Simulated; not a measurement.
**NaZn2Rh (element-swapped structure): how the settings move a single-point run**

Question: which choices in the input matter for NaZn2Rh (element-swapped structure)?

Computed with an electronic-structure code (reference: DFT PBE, plane waves, PAW, scalar-relativistic, no spin polarisation, unless a step's input says otherwise).

**1. The structure to begin with**

The structure is trigonal, space group R-3m (No. 166). Conventional cell: a = 3.417 Å, b = 3.417 Å, c = 17.132 Å, α = 90.00°, β = 90.00°, γ = 120.00°. Na (site symmetry -3m) has 6 Zn at 2.61 Å as nearest neighbours. Around Zn (site symmetry 3m) lie 3 Rh at 2.29 Å and 3 Na at 2.61 Å. Around Rh (site symmetry -3m) lie 6 Zn at 2.29 Å.

Coordinates:

```
Na Zn Rh
1.0
     3.41712    0.00000    0.00000
    -1.70856    2.95931    0.00000
     0.00000   -1.97287    5.71064
Na Zn Rh
1 2 1
Cartesian
  0.0000 0.0000 0.0000
  0.0000 0.0000 4.0089
  1.7086 0.9864 1.7018
  1.7086 -0.9864 2.8553
```

**2. Baseline**

Input file input.yaml:

```yaml
crystal:
  lattice:
    - [3.41712, 0.0, 0.0]
    - [-1.70856, 2.959316, 0.0]
    - [0.0, -1.972873, 5.710643]
  atoms:
    - { symbol: Na, position: [0.0, 0.0, 0.0] }
    - { symbol: Zn, position: [0.234, 0.468, 0.702] }
    - { symbol: Zn, position: [0.766, 0.532, 0.298] }
    - { symbol: Rh, position: [0.5, 0.0, 0.5] }
  symmetry: { tolerance: 0.0003 }
kpoints:
  mp_grid: { grid: [6, 6, 6], shift: [0, 0, 0] }
magnetization:
  spin_polarized: false
scf:
  occupations: { method: fermi_dirac, width: 0.0884 }
hamiltonian:
  pseudopotentials: { kind: paw }
  xc: pbe
basis:
  ecutwfc: 420
output:
  forces: true
  stress: true
  eigenvalues: true
```

On the command line:

```
dft run input.yaml --threads 1 --pin off --max-ram 2560MiB --backend cpu --events-out ev --progress --plain --runs-dir out
```

The program printed (excerpt; [...] marks lines left out):

```text
Warning: crystal.lattice misses the space group found at crystal.symmetry.tolerance 3.0e-4 in a digit that the deck types, which is why this is a warning: making the lattice exact moves one of its numbers by a whole unit of that number's last typed decimal, or more. The operation that it [...]
Warning: RAYON_NUM_THREADS=1 ignored (pool sized by the plan → 1); use --threads N
[...]
Pseudopotentials: kind: paw
Pseudopotential: Na, paw, valence charge 9, recommended cutoff 420 eV (normal), Na.paw
Pseudopotential: Zn, paw, valence charge 12, recommended cutoff 420 eV (normal), Zn.paw
Pseudopotential: Rh, paw, valence charge 17, recommended cutoff 420 eV (normal), Rh.paw
Functional definition: PBE
[...]
Crystal: 4 atoms, lattice volume = 57.748 Å³
Basis set: ecut = 420 eV, 1117 PW (Γ), exchange–correlation on 48×48×90 points (8 copies of the dense FFT grid, shifted against one another)
Bands: 30, of which v1, the nominal top of the filled ones, is band 25 counted from 1 (24 counted from 0)
Symmetry: 12 space group operations
Space group: R-3m (ITA 166), of the structure as read, at distance tolerance 1.2e-3 Å
k-points: 32 of 216
[...]
SCF iter   1: F=—  HF=-14525.187989 eV  |F-HF|=—  |Δ(HF+E_count)|=         —  Δρ=4.16e-3  dr2=3.18e-2  ethr=1.77e-3  ⟨swp⟩=6.0  Hψ=3833  notcnv=0
[...]
SCF iter   8: F=-14525.181104 eV  HF=-14525.181104 eV  |F-HF|=1.77e-8  |Δ(HF+E_count)|=   5.17e-9  Δρ=9.19e-6  dr2=4.23e-8  ethr=2.00e-10  ⟨swp⟩=5.3  Hψ=4021  notcnv=0
[...]
SCF converged after 8 iterations
Free energy (F): -14525.181104 eV
[...]
E sigma→0 (E₀):  -14525.165143 eV
Entropy (-TS):   -0.031922 eV (-7.981 meV/atom)
Fermi energy:    12.877970 eV
[...]
--- Forces (eV/Å), atoms counted from 1 ---
  atom   1  Na     0.00000000     0.00000000     0.00000000
  atom   2  Zn     0.00000000     0.00000065     1.70913458
  atom   3  Zn    -0.00000000    -0.00000065    -1.70913458
  atom   4  Rh    -0.00000000     0.00000000     0.00000000
[...]
--- Stress (GPa, compression-positive) ---
       40.108298       0.000000       0.000000
       -0.000000      40.108298      -0.000003
        0.000000      -0.000003      31.325769
  P = ⅓ Tr σ = 37.1808 GPa (371.808 kbar)
--- Band table (eV; the first three rows and the last of 32) ---
[...]
```

Run time: 5.1 s. Hardware: 1 thread of Arm Neoverse N1, shared host; peak memory 0.35 GiB.

**3. Variant: spin_polarized true**

Edit input.yaml of step 2 so:

```diff
@@ -14,3 +14,3 @@
 magnetization:
-  spin_polarized: false
+  spin_polarized: true
 scf:
```

On the command line:

```
dft run input.yaml --threads 1 --pin off --max-ram 2560MiB --backend cpu --events-out ev --progress --plain --runs-dir out
```

The program printed (excerpt; [...] marks lines left out):

```text
Warning: crystal.lattice misses the space group found at crystal.symmetry.tolerance 3.0e-4 in a digit that the deck types, which is why this is a warning: making the lattice exact moves one of its numbers by a whole unit of that number's last typed decimal, or more. The operation that it [...]
Warning: RAYON_NUM_THREADS=1 ignored (pool sized by the plan → 1); use --threads N
band count auto-derived: 31 (N_el = 50.0; filled up to band 25; 30 by the electrons, moments and atoms)
[...]
[... 5 set-up lines as earlier in the session ...]
[...]
Crystal: 4 atoms, lattice volume = 57.748 Å³
Basis set: ecut = 420 eV, 1117 PW (Γ), exchange–correlation on 48×48×90 points (8 copies of the dense FFT grid, shifted against one another)
[...]
SCF converged after 14 iterations
Magnetization: 0.0000 μB (25.0000 up, 25.0000 down)
Absolute magnetization: 0.0000 μB (∫|ρ↑−ρ↓|)
Spin contamination: 0.0000 ħ² per cell (⟨S²⟩ above its minimum at these occupations)
Per-site moments (μB) at R_I (Å): [(0.0, 1.0747400182752027), (0.0, 0.9427153028951185), (0.0, 0.9427153028951184), (0.0, 0.9427153028951184)]
Free energy (F): -14525.181104 eV
[...]
E sigma→0 (E₀):  -14525.165143 eV
Entropy (-TS):   -0.031922 eV (-7.981 meV/atom)
Fermi energy:    12.877967 eV
[...]
--- Forces (eV/Å), atoms counted from 1 ---
  atom   1  Na    -0.00000000    -0.00000000     0.00000000
  atom   2  Zn    -0.00000000     0.00000065     1.70911290
  atom   3  Zn    -0.00000000    -0.00000065    -1.70911290
  atom   4  Rh    -0.00000000    -0.00000000     0.00000000
[...]
--- Stress (GPa, compression-positive) ---
       40.108041       0.000000       0.000000
        0.000000      40.108041      -0.000003
        0.000000      -0.000003      31.325573
  P = ⅓ Tr σ = 37.1806 GPa (371.806 kbar)
--- Band table (eV; the first three rows and the last of 64) ---
[...]
```

It took 9.5 s on 1 thread of Arm Neoverse N1, shared host; peak memory 0.39 GiB.

With the changed spin polarisation the energy stays within 0.5 meV/atom: no moment was seeded, so none could form, and both runs end non-magnetic.

**4. Changed: scf.algorithm direct_min, xc revpbe**

Edit input.yaml of step 2 so:

```diff
@@ -17,5 +17,6 @@
   occupations: { method: fermi_dirac, width: 0.0884 }
+  algorithm: direct_min
 hamiltonian:
   pseudopotentials: { kind: paw }
-  xc: pbe
+  xc: revpbe
 basis:
```

On the command line:

```
dft run input.yaml --threads 1 --pin off --max-ram 2560MiB --backend cpu --events-out ev --progress --plain --runs-dir out
```

The program printed:

```text
Warning: crystal.lattice misses the space group found at crystal.symmetry.tolerance 3.0e-4 in a digit that the deck types, which is why this is a warning: making the lattice exact moves one of its numbers by a whole unit of that number's last typed decimal, or more. The operation that it misses by the most changes a squared length by the fraction 2.32e-6. The run uses the lattice that is a stretch of the typed one, with no rotation, onto the one that keeps every operation to a double's rounding (on a very oblique basis the stretch itself rounds by more); the deck's lattice vector that moved farthest moved by 2.20e-6 Å. To run the lattice as typed, set crystal.symmetry.tolerance under 2.32e-6, the least fraction by which an operation that the lattice misses changes a squared length (the same key also sets how far an atom may lie from its image, so lowering it can lose operations that the atoms keep only within it), or set crystal.symmetry.detect: false (a key that needs symmetry detection or time reversal refuses this as the deck is read). crystal.lattice made exact, in Å and degrees: [[3.4171218892176887, 0.0, 0.0], [-1.7085609446088443, 2.9593143638901798, -1.1227888025532261e-6], [0.0, -1.9728740759273855, 5.710643748527102]]. Pasted over the deck's crystal.lattice, beside positions in fractional coordinates, it runs the same cell (given as lengths and angles, that cell in the form's own orientation, a rigid turn of the misfit's size from the one run here, for which a checkpoint.post_process_only pass over this run's state can be refused: where this run relaxes nothing, give such a pass this deck's own crystal.lattice, as typed; behind a relaxation, as crystal.lattice, the state's own cell, identity.cell in its checkpoint.json), and a matrix so pasted ends this notice, except on a very skew basis of the lattice, where the rounding of the pasted numbers themselves can read as a misfit: the cell is then moved again, and that move is told again. The lattice as run is in this notice's lattice.as_run_ang field (Run.prep()["deck_notices"] in Python, the deck_notice line of an events file, deck_notices of dft run --dry-run=json, or deck_notices in record.json in the deck's checkpoint.write directory).
Warning: RAYON_NUM_THREADS=1 ignored (pool sized by the plan → 1); use --threads N
Engine: dft, aarch64-unknown-linux-gnu
[... 4 set-up lines as earlier in the session ...]
Functional definition: revPBE
  parameter kappa = 1.245
  parameter beta = 0.06672455060314922
  exchange = pbe_x(kappa = kappa, mu = beta*pi^2/3)
  correlation = pbe_c(beta = beta)
Crystal: 4 atoms, lattice volume = 57.748 Å³
Basis set: ecut = 420 eV, 1117 PW (Γ), exchange–correlation on 48×48×90 points (8 copies of the dense FFT grid, shifted against one another)
Bands: 30, of which v1, the nominal top of the filled ones, is band 25 counted from 1 (24 counted from 0)
[... 2 set-up lines as earlier in the session ...]
k-points: 32 of 216
Non-local potential: Na, projectors of the file, l = 0: 3, l = 1: 2, l = 2: 1
Non-local potential: Zn, projectors of the file, l = 0: 2, l = 1: 2, l = 2: 3, l = 3: 1
Non-local potential: Rh, projectors of the file, l = 0: 3, l = 1: 2, l = 2: 2, l = 3: 1
PAW form: soft (Blöchl's): semilocal exchange-correlation on the pseudo side does not see the compensation charge
PAW frozen core: Na, regenerated for the run's functional, and the local potential with it (the file was generated under x = pbe(κ = 0.804, μ = 0.2195149727645171), c = pbe(β = 0.06672455060314922))
PAW frozen core: Zn, regenerated for the run's functional, and the local potential with it (the file was generated under x = pbe(κ = 0.804, μ = 0.2195149727645171), c = pbe(β = 0.06672455060314922))
PAW frozen core: Rh, regenerated for the run's functional, and the local potential with it (the file was generated under x = pbe(κ = 0.804, μ = 0.2195149727645171), c = pbe(β = 0.06672455060314922))
PAW one-centre angular grid: Na, 110 points (default); XC on 64 Gauss nodes
PAW one-centre angular grid: Zn, 590 points (default); XC on 64 Gauss nodes
PAW one-centre angular grid: Rh, 590 points (default); XC on 64 Gauss nodes
Initial density: superposition of atomic densities (neutral atoms: chi_scale 0, normalization atom), corrected by the library's trained network
Initial wavefunctions: pseudopotential atomic-orbital guess
Functional: x = revpbe(κ = 1.245, μ = 0.2195149727645171), c = pbe(β = 0.06672455060314922)
SCF iter   1: F=—  HF=-14539.943424 eV  |F-HF|=—  |Δ(HF+E_count)|=         —  Δρ=5.13e-3  dr2=2.10e-2  ethr=1.77e-3  ⟨swp⟩=10.0  Hψ=4362  notcnv=0
preconditioner: auto → Kerker (q_TF=auto, 2.664 Å⁻¹)  [metal: Δε(μ)=0.053 eV  Ē_g=12.477 eV  σ=0.088 eV  W_gap=0.15  n_scr=22 (ndim 8)  ℏωp=30.9 eV  f_vac=0.000  D(μ)=1.22/eV (n_scr^D=2)]
SCF iter   2: F=—  HF=-14539.938918 eV  |F-HF|=—  |Δ(HF+E_count)|=   4.51e-3  Δρ=3.68e-3  dr2=6.94e-3  ethr=4.20e-5  ⟨swp⟩=4.2  Hψ=2928  notcnv=0  defer=2
iter 3 solved again at ethr=1.42e-7 eV; its pass at ethr=1.39e-5 eV (dr2=7.12e-5 eV) is discarded
SCF iter   3: F=—  HF=-14539.935914 eV  |F-HF|=—  |Δ(HF+E_count)|=   3.00e-3  Δρ=4.63e-4  dr2=8.57e-5  ethr=1.42e-7  ⟨swp⟩=4.0  Hψ=4546  notcnv=0
SCF iter   4: F=—  HF=-14539.935880 eV  |F-HF|=—  |Δ(HF+E_count)|=   3.45e-5  Δρ=3.10e-5  dr2=6.64e-7  ethr=1.42e-7  ⟨swp⟩=2.4  Hψ=1793  notcnv=0
SCF iter   5: F=—  HF=-14539.935880 eV  |F-HF|=—  |Δ(HF+E_count)|=   3.46e-7  Δρ=3.13e-5  dr2=3.46e-7  ethr=1.33e-9  ⟨swp⟩=4.0  Hψ=2693  notcnv=0
SCF iter   6: F=-14539.935880 eV  HF=-14539.935880 eV  |F-HF|=1.61e-8  |Δ(HF+E_count)|=   1.67e-7  Δρ=5.82e-6  dr2=1.19e-8  ethr=6.92e-10  ⟨swp⟩=3.1  Hψ=2132  notcnv=0
SCF 1 converged in 6 iterations: F = -14539.935880 eV  dr2 = 1.19e-8
  Residual-converged pass: ⟨swp⟩=3.0  Hψ=2462  notcnv=0  max |occ|·‖R‖ = 6.0e-6 eV (tolerance 6.7e-6 eV)  dr2=1.17e-8  dr2_onsite=7.03e-9  max |Δocc| = 3.1e-10
SCF converged after 6 iterations
Stability not checked: this state was not tested for a lower state beside it, because a direct minimisation reached the state, and no test of it is asked (direct_minimisation; see scf.lower_state_search)
Free energy (F): -14539.935880 eV
Harris-Foulkes:  -14539.935880 eV  (|F-HF|=1.61e-8)
Internal energy: -14539.904169 eV  (E = F + TS)
E sigma→0 (E₀):  -14539.920025 eV
Entropy (-TS):   -0.031711 eV (-7.928 meV/atom)
Fermi energy:    12.988000 eV
--- Per-component energies (eV) ---
  E_band       = -228.598265
  E_kinetic    = 973.559211
  E_local      = -6808.329670  (includes V_loc(G=0)·N_el)
  E_nonlocal   = 1695.548420
  E_hartree    = 2721.273090
  E_xc         = -543.175620
  E_vxc        = -441.141592  (∫ρ·V_xc dr)
  E_paw        = -7513.545304  (= ΣΔE_a)
  E_vpaw       = -1090.789070  (= ΣTr[D̂ρ^β])
  E_aug_tail   = 0.000285  (compensation charges beyond the density's cutoff)
  E_ewald      = -5065.027874
  E_core_change = -0.206707  (= ΣΔE_core)
  E_smearing   = -0.031711  (= −TS)
  E_closure    = -0.000000  (closes the sum)
  Σ components = -14539.935880   (vs F -14539.935880, Δ=0.00e0)
--- Forces (eV/Å), atoms counted from 1 ---
  atom   1  Na     0.00000000     0.00000000     0.00000000
  atom   2  Zn     0.00000000     0.00000068     1.78639169
  atom   3  Zn     0.00000000    -0.00000068    -1.78639169
  atom   4  Rh    -0.00000000    -0.00000000     0.00000000
  max |Σ_I F_I| component: 4.44e-16 eV/Å
--- Stress (GPa, compression-positive) ---
       42.928124       0.000000       0.000000
        0.000000      42.928124      -0.000003
        0.000000      -0.000003      33.924471
  P = ⅓ Tr σ = 39.9269 GPa (399.269 kbar)
--- Band table (eV; the first three rows and the last of 32) ---
  k-point 0: bands = ["-65.1680", "-39.4201", "-33.1904", "-33.1904", "-33.1549", "-11.2526", "-11.2081", "-11.2081", "4.0868", "5.0011", "5.0011", "5.2437", "5.2437", "5.3260", "5.3997", "5.5638", "5.5638", "5.8244", "5.8244", "8.5697", "9.2953", "10.3547", "10.3547", "11.5617", "11.5617", "13.3518", "22.1337", "22.1937", "22.1937", "22.6581"]
  k-point 1: bands = ["-65.1680", "-39.4201", "-33.1904", "-33.1904", "-33.1549", "-11.2529", "-11.2082", "-11.2082", "4.1779", "5.0043", "5.0043", "5.2464", "5.2464", "5.3272", "5.3968", "5.5629", "5.5629", "5.8169", "5.8169", "7.9833", "9.6505", "10.3616", "10.3616", "11.5632", "11.5632", "13.8335", "21.0500", "21.6615", "21.6615", "22.7451"]
  k-point 2: bands = ["-65.1680", "-39.4201", "-33.1904", "-33.1904", "-33.1549", "-11.2535", "-11.2082", "-11.2082", "4.3957", "5.0106", "5.0106", "5.2523", "5.2523", "5.3300", "5.3908", "5.5611", "5.5611", "5.8017", "5.8017", "7.2309", "9.9230", "10.3755", "10.3755", "11.5664", "11.5664", "15.0995", "18.9757", "21.1781", "21.1781", "22.6289"]
  k-point 31: bands = ["-65.1645", "-39.4145", "-33.2239", "-33.2239", "-33.1480", "-11.2671", "-11.2670", "-11.2356", "5.2064", "5.2527", "5.2695", "5.3546", "5.3958", "5.5169", "5.7065", "5.7196", "5.7779", "5.7799", "8.4807", "8.4809", "9.6685", "9.8089", "10.5750", "12.4372", "12.5056", "13.0653", "13.8617", "15.4155", "15.9053", "18.6659"]
```

Wall time 22 s (1 thread of Arm Neoverse N1, shared host); peak memory 0.43 GiB.

A change of functional puts the total energy on another scale; the pressure goes from 37.2 to 39.9 GPa and the largest force goes from 1.71 to 1.79 eV/Å. At this fixed cell a higher pressure means that this functional prefers a larger volume than the reference. Cost: 6 SCF cycles against 8, 22 s against 5.1 s.

(Continued in part 2 of 2.)
